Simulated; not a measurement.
**C5H12Si (vinyltrimethylsilane) at 6 levels**

Aim: a comparison of 6 runs (HF/3-21G, BLYP/6-31G*, PBE/6-31G*, PBE0/6-31G*, r2SCAN/6-31G*, wB97M-V/6-31G*) of C5H12Si (vinyltrimethylsilane). 

The results are computed with an electronic-structure code.

31 further runs of the same task are left out: 31 set aside as unsound or not needed.

## 1. The molecule

C5H12Si: 18 atoms, total charge 0, spin state singlet. As SMILES, `C=C[Si](C)(C)C`. The C4–H12 distance was set to 2.405 Å, away from the relaxed value. At this shape a bond of the SMILES string is far longer than usual.

Bond lengths: C1–C2 1.330 Å, C2–Si3 1.869 Å, Si3–C4 1.873 Å, Si3–C5 1.875 Å, Si3–C6 1.875 Å, C1–H7 1.087 Å, C1–H8 1.087 Å, C2–H9 1.091 Å, C4–H10 1.093 Å, C4–H11 1.093 Å, C5–H13 1.093 Å, C5–H14 1.094 Å, C5–H15 1.093 Å, C6–H16 1.093 Å, C6–H17 1.093 Å, C6–H18 1.094 Å. Some angles: C1–C2–Si3 124.8°, C2–Si3–C4 109.7°, C2–Si3–C5 108.9°, C2–Si3–C6 108.9°, C4–Si3–C5 110.1°, C4–Si3–C6 110.1°, C5–Si3–C6 109.2°, C1–C2–H9 117.2°, Si3–C2–H9 118.0°, C2–C1–H7 122.5°.

## 2. The energy at HF/3-21G (run 1)

Contents of input.yaml:

```yaml
crystal:
  periodic: [false, false, false]
  atoms:
    - {symbol: C, position_ang: [-2.098279, 0.697586, 0.498109]}
    - {symbol: C, position_ang: [-1.234809, 1.299896, -0.315241]}
    - {symbol: Si, position_ang: [0.615201, 1.356426, -0.054241]}
    - {symbol: C, position_ang: [1.058961, 0.441166, 1.518279]}
    - {symbol: C, position_ang: [1.156511, 3.147786, 0.069329]}
    - {symbol: C, position_ang: [1.460321, 0.555986, -1.524741]}
    - {symbol: H, position_ang: [-3.168649, 0.688106, 0.308999]}
    - {symbol: H, position_ang: [-1.773039, 0.181876, 1.397759]}
    - {symbol: H, position_ang: [-1.643799, 1.795086, -1.197491]}
    - {symbol: H, position_ang: [0.583731, 0.893166, 2.392649]}
    - {symbol: H, position_ang: [2.140241, 0.465526, 1.678979]}
    - {symbol: H, position_ang: [0.389440, -1.865980, 1.413780]}
    - {symbol: H, position_ang: [0.687101, 3.641756, 0.923719]}
    - {symbol: H, position_ang: [2.240961, 3.222256, 0.189239]}
    - {symbol: H, position_ang: [0.882181, 3.704786, -0.830641]}
    - {symbol: H, position_ang: [1.172751, -0.494134, -1.619111]}
    - {symbol: H, position_ang: [1.191031, 1.061016, -2.456331]}
    - {symbol: H, position_ang: [2.548351, 0.601126, -1.424071]}
basis:
  gaussian:
    orbitals: 3-21G.json
hamiltonian:
  xc: hf
accuracy: high
output: {orbitals: {seedname: orbitals}}
```

The basis set 3-21G is read from a file made from the Basis Set Exchange's data (not shown).

The run is started by

```bash
$ dft run input.yaml --threads 1 --pin off --max-ram 3480MiB --events-out events.jsonl --progress --plain --runs-dir runs
```

The program printed:

```text
Warning: RAYON_NUM_THREADS=1 ignored (pool sized by the plan → 1); use --threads N
Functional definition: HF
  name "HF"
  exchange = exact_x
  correlation = 0
2067 factors; integrals over basis functions are off by at most 2.3e-8 eV
mean field evaluation 1: about -13124.4422 eV, gradient 3.3e1 eV
mean field evaluation 2: about -13124.8970 eV, gradient 3.3e1 eV
mean field evaluation 4: about -13128.3542 eV, gradient 4.4e0 eV
mean field evaluation 8: about -13128.4329 eV, gradient 3.2e-1 eV
mean field evaluation 16: about -13128.4336 eV, gradient 1.6e-8 eV
mean field -13128.43363560 eV, -482.4610373364 hartree, gradient 1.8e-8 eV, S^2 0.000000; 0 other end points of the search recorded, 0 dependent functions left out
reference -13128.43363560 eV, -482.4610373364 hartree; 28, 28 occupied and 54, 54 virtual orbitals, 2067 factors
Total energy: -13128.43363560 eV, -482.4610373364 hartree
```

Run time: 1.9 s. Hardware: 1 thread of Intel Xeon 6975P-C (Granite Rapids), shared host; peak memory 0.27 GiB.

## 3. The energy at BLYP/6-31G(d) (spherical functions) (run 2)

Contents of job.yaml:

```yaml
crystal:
  periodic: [false, false, false]
  atoms:
    - {symbol: C, position_ang: [-2.098279, 0.697586, 0.498109]}
    - {symbol: C, position_ang: [-1.234809, 1.299896, -0.315241]}
    - {symbol: Si, position_ang: [0.615201, 1.356426, -0.054241]}
    - {symbol: C, position_ang: [1.058961, 0.441166, 1.518279]}
    - {symbol: C, position_ang: [1.156511, 3.147786, 0.069329]}
    - {symbol: C, position_ang: [1.460321, 0.555986, -1.524741]}
    - {symbol: H, position_ang: [-3.168649, 0.688106, 0.308999]}
    - {symbol: H, position_ang: [-1.773039, 0.181876, 1.397759]}
    - {symbol: H, position_ang: [-1.643799, 1.795086, -1.197491]}
    - {symbol: H, position_ang: [0.583731, 0.893166, 2.392649]}
    - {symbol: H, position_ang: [2.140241, 0.465526, 1.678979]}
    - {symbol: H, position_ang: [0.389440, -1.865980, 1.413780]}
    - {symbol: H, position_ang: [0.687101, 3.641756, 0.923719]}
    - {symbol: H, position_ang: [2.240961, 3.222256, 0.189239]}
    - {symbol: H, position_ang: [0.882181, 3.704786, -0.830641]}
    - {symbol: H, position_ang: [1.172751, -0.494134, -1.619111]}
    - {symbol: H, position_ang: [1.191031, 1.061016, -2.456331]}
    - {symbol: H, position_ang: [2.548351, 0.601126, -1.424071]}
basis:
  gaussian:
    orbitals: 6-31G_st_-spherical.json
hamiltonian:
  xc: {name: BLYP}
accuracy: high
output: {orbitals: {seedname: orbitals}}
```

The basis set 6-31G* is read from a file made from the Basis Set Exchange's data (not shown).

The run is started by

```bash
$ dft run job.yaml --threads 1 --pin off --max-ram 3480MiB --events-out events.jsonl --progress --plain --runs-dir runs
```

The program printed:

```text
Warning: RAYON_NUM_THREADS=1 ignored (pool sized by the plan → 1); use --threads N
Functional definition: BLYP
  name "BLYP"
  parameter beta = 0.0042
  parameter a = 0.04918
  parameter b = 0.132
  parameter c = 0.2533
  parameter d = 0.349
  exchange = b88_x(beta = beta)
  correlation = lyp_c(a = a, b = b, c = c, d = d)
2874 factors; integrals over basis functions are off by at most 4.4e-9 eV
mean field evaluation 1: about -13220.7799 eV, gradient 1.0e2 eV
mean field evaluation 2: about -13180.9847 eV, gradient 1.4e2 eV
mean field evaluation 4: about -13244.5113 eV, gradient 3.5e1 eV
mean field evaluation 8: about -13250.0546 eV, gradient 1.2e0 eV
mean field evaluation 16: about -13250.0408 eV, gradient 3.0e-3 eV
mean field -13250.04079029 eV, -486.9300178429 hartree, gradient 3.9e-8 eV, S^2 0.000000; 0 other end points of the search recorded, 0 dependent functions left out
reference -13250.04085529 eV, -486.9300202318 hartree; 28, 28 occupied and 84, 84 virtual orbitals, 2874 factors
Total energy: -13250.04085529 eV, -486.9300202318 hartree
```

Run time: 9 s. Hardware: 1 thread of Intel Xeon 6975P-C (Granite Rapids), shared host; peak memory 0.41 GiB.

Run 3 isn't shown in full; the table further down has it.

## 4. A single-point energy at PBE0/6-31G(d) (spherical functions) (run 4)

Contents of job.yaml:

```yaml
crystal:
  periodic: [false, false, false]
  atoms:
    - symbol: C
      position_ang: [-2.098279, 0.697586, 0.498109]
    - symbol: C
      position_ang: [-1.234809, 1.299896, -0.315241]
    - symbol: Si
      position_ang: [0.615201, 1.356426, -0.054241]
    - symbol: C
      position_ang: [1.058961, 0.441166, 1.518279]
    - symbol: C
      position_ang: [1.156511, 3.147786, 0.069329]
    - symbol: C
      position_ang: [1.460321, 0.555986, -1.524741]
    - symbol: H
      position_ang: [-3.168649, 0.688106, 0.308999]
    - symbol: H
      position_ang: [-1.773039, 0.181876, 1.397759]
    - symbol: H
      position_ang: [-1.643799, 1.795086, -1.197491]
    - symbol: H
      position_ang: [0.583731, 0.893166, 2.392649]
    - symbol: H
      position_ang: [2.140241, 0.465526, 1.678979]
    - symbol: H
      position_ang: [0.389440, -1.865980, 1.413780]
    - symbol: H
      position_ang: [0.687101, 3.641756, 0.923719]
    - symbol: H
      position_ang: [2.240961, 3.222256, 0.189239]
    - symbol: H
      position_ang: [0.882181, 3.704786, -0.830641]
    - symbol: H
      position_ang: [1.172751, -0.494134, -1.619111]
    - symbol: H
      position_ang: [1.191031, 1.061016, -2.456331]
    - symbol: H
      position_ang: [2.548351, 0.601126, -1.424071]
basis:
  gaussian:
    orbitals: 6-31G_st_-spherical.json
hamiltonian:
  xc: {name: PBE0}
accuracy: high
output: {orbitals: {seedname: orbitals}}
```

The basis set 6-31G* is read from a file made from the Basis Set Exchange's data (not shown).

The run is started by

```bash
$ dft run job.yaml --threads 1 --pin off --max-ram 3480MiB --events-out events.jsonl --progress --plain --runs-dir runs
```

The program printed:

```text
Warning: RAYON_NUM_THREADS=1 ignored (pool sized by the plan → 1); use --threads N
Functional definition: PBE0
  name "PBE0"
  parameter a = 0.25
  parameter kappa = 0.804
  parameter beta = 0.06672455060314922
  exchange = (1 - a)*pbe_x(kappa = kappa, mu = beta*pi^2/3) + a*exact_x
  correlation = pbe_c(beta = beta)
2874 factors; integrals over basis functions are off by at most 4.4e-9 eV
mean field evaluation 1: about -13226.7123 eV, gradient 7.4e1 eV
mean field evaluation 2: about -13215.6069 eV, gradient 8.8e1 eV
mean field evaluation 4: about -13242.0682 eV, gradient 1.5e1 eV
mean field evaluation 8: about -13243.2890 eV, gradient 1.7e0 eV
mean field evaluation 16: about -13243.2988 eV, gradient 7.3e-4 eV
mean field -13243.29877950 eV, -486.6822535163 hartree, gradient 3.2e-8 eV, S^2 0.000000; 0 other end points of the search recorded, 0 dependent functions left out
reference -13243.29878196 eV, -486.6822536067 hartree; 28, 28 occupied and 84, 84 virtual orbitals, 2874 factors
Total energy: -13243.29878196 eV, -486.6822536067 hartree
```

It took 11 s on 1 thread of Intel Xeon 6975P-C (Granite Rapids), shared host; peak memory 0.53 GiB.

Run 5 isn't shown in full; the table further down has it.

## 5. The energy at wB97M-V/6-31G(d) (spherical functions) (run 6)

Contents of run.yaml:

```yaml
crystal:
  periodic: [false, false, false]
  atoms:
    - {symbol: C, position_ang: [-2.098279, 0.697586, 0.498109]}
    - {symbol: C, position_ang: [-1.234809, 1.299896, -0.315241]}
    - {symbol: Si, position_ang: [0.615201, 1.356426, -0.054241]}
    - {symbol: C, position_ang: [1.058961, 0.441166, 1.518279]}
    - {symbol: C, position_ang: [1.156511, 3.147786, 0.069329]}
    - {symbol: C, position_ang: [1.460321, 0.555986, -1.524741]}
    - {symbol: H, position_ang: [-3.168649, 0.688106, 0.308999]}
    - {symbol: H, position_ang: [-1.773039, 0.181876, 1.397759]}
    - {symbol: H, position_ang: [-1.643799, 1.795086, -1.197491]}
    - {symbol: H, position_ang: [0.583731, 0.893166, 2.392649]}
    - {symbol: H, position_ang: [2.140241, 0.465526, 1.678979]}
    - {symbol: H, position_ang: [0.389440, -1.865980, 1.413780]}
    - {symbol: H, position_ang: [0.687101, 3.641756, 0.923719]}
    - {symbol: H, position_ang: [2.240961, 3.222256, 0.189239]}
    - {symbol: H, position_ang: [0.882181, 3.704786, -0.830641]}
    - {symbol: H, position_ang: [1.172751, -0.494134, -1.619111]}
    - {symbol: H, position_ang: [1.191031, 1.061016, -2.456331]}
    - {symbol: H, position_ang: [2.548351, 0.601126, -1.424071]}
basis:
  gaussian: {orbitals: 6-31G_st_-spherical.json}
hamiltonian: {xc: {name: wB97M-V}}
accuracy: high
output: {orbitals: {seedname: orbitals}}
```

The basis set 6-31G* is read from a file made from the Basis Set Exchange's data (not shown).

The run is started by

```bash
$ dft run run.yaml --threads 1 --pin off --max-ram 3480MiB --events-out events.jsonl --progress --plain --runs-dir runs
```

The program printed (excerpt; [...] marks lines left out):

```text
Warning: RAYON_NUM_THREADS=1 ignored (pool sized by the plan → 1); use --threads N
Functional definition: wB97M-V
  name "wB97M-V"
[...]
  gx(w, u) = 1 - cx + cx01*u + cx10*w
  gss(w, u) = css00 + css04*u^4 + css10*w + css20*w^2 + css43*w^4*u^3
  gos(w, u) = cos00 + cos10*w + (cos20 + cos21*u)*w^2 + (cos60 + cos61*u)*w^6
[...]
      + integral(e_c_pw_mod_opposite_spin*gos(b97_w_opposite, b97_u_opposite)) + vv10(b, c)
2874 factors; integrals over basis functions are off by at most 4.4e-9 eV
515 factors; integrals over basis functions are off by at most 2.4e-9 eV
[...]
mean field -13249.38803689 eV, -486.9060295979 hartree, gradient 1.6e-8 eV, S^2 0.000000; 0 other end points of the search recorded, 0 dependent functions left out
reference -13249.38804144 eV, -486.9060297652 hartree; 28, 28 occupied and 84, 84 virtual orbitals, 2874 factors
Total energy: -13249.38804144 eV, -486.9060297652 hartree
```

Wall time 75 s (1 thread of Intel Xeon 6975P-C (Granite Rapids), shared host); peak memory 1 GiB.

## 6. The series

| run | level | energy (Eh) | HOMO energy (eV) | LUMO energy (eV) | HOMO–LUMO gap (eV) | wall time |
| --- | --- | --- | --- | --- | --- | --- |
| 1 | HF/3-21G | -482.461037 | -8.64 | 0.80 | 9.44 | 1.9 s |
| 2 | BLYP/6-31G* (spherical functions) | -486.930020 | -5.81 | -3.50 | 2.31 | 9 s |
| 3 | PBE/6-31G* (spherical functions) | -486.622689 | -5.98 | -3.63 | 2.35 | 9 s |
| 4 | PBE0/6-31G* (spherical functions) | -486.682254 | -6.93 | -2.85 | 4.08 | 11 s |
| 5 | r2SCAN/6-31G* (spherical functions) | -486.899845 | -6.22 | -3.64 | 2.58 | 14 s |
| 6 | wB97M-V/6-31G* (spherical functions) | -486.906030 | -8.83 | -0.86 | 7.96 | 75 s |

## 7. Summary of results

```
            quantity          value
 run 6: total energy  -486.90603 Eh
  run 6: HOMO energy       -8.83 eV
  run 6: LUMO energy       -0.86 eV
run 6: HOMO–LUMO gap        7.96 eV
```

What this shows: The HOMO–LUMO gap runs from 2.31 eV (BLYP/6-31G*) to 9.44 eV (HF/3-21G). The two ends differ in method and basis. Totals of different functionals can't be ranked against each other. In runs 1, 2, 3, 4, 5, 6 a closed-shell determinant meets a far-stretched bond, which it describes badly. All runs together took 2 min, the longest 75 s.
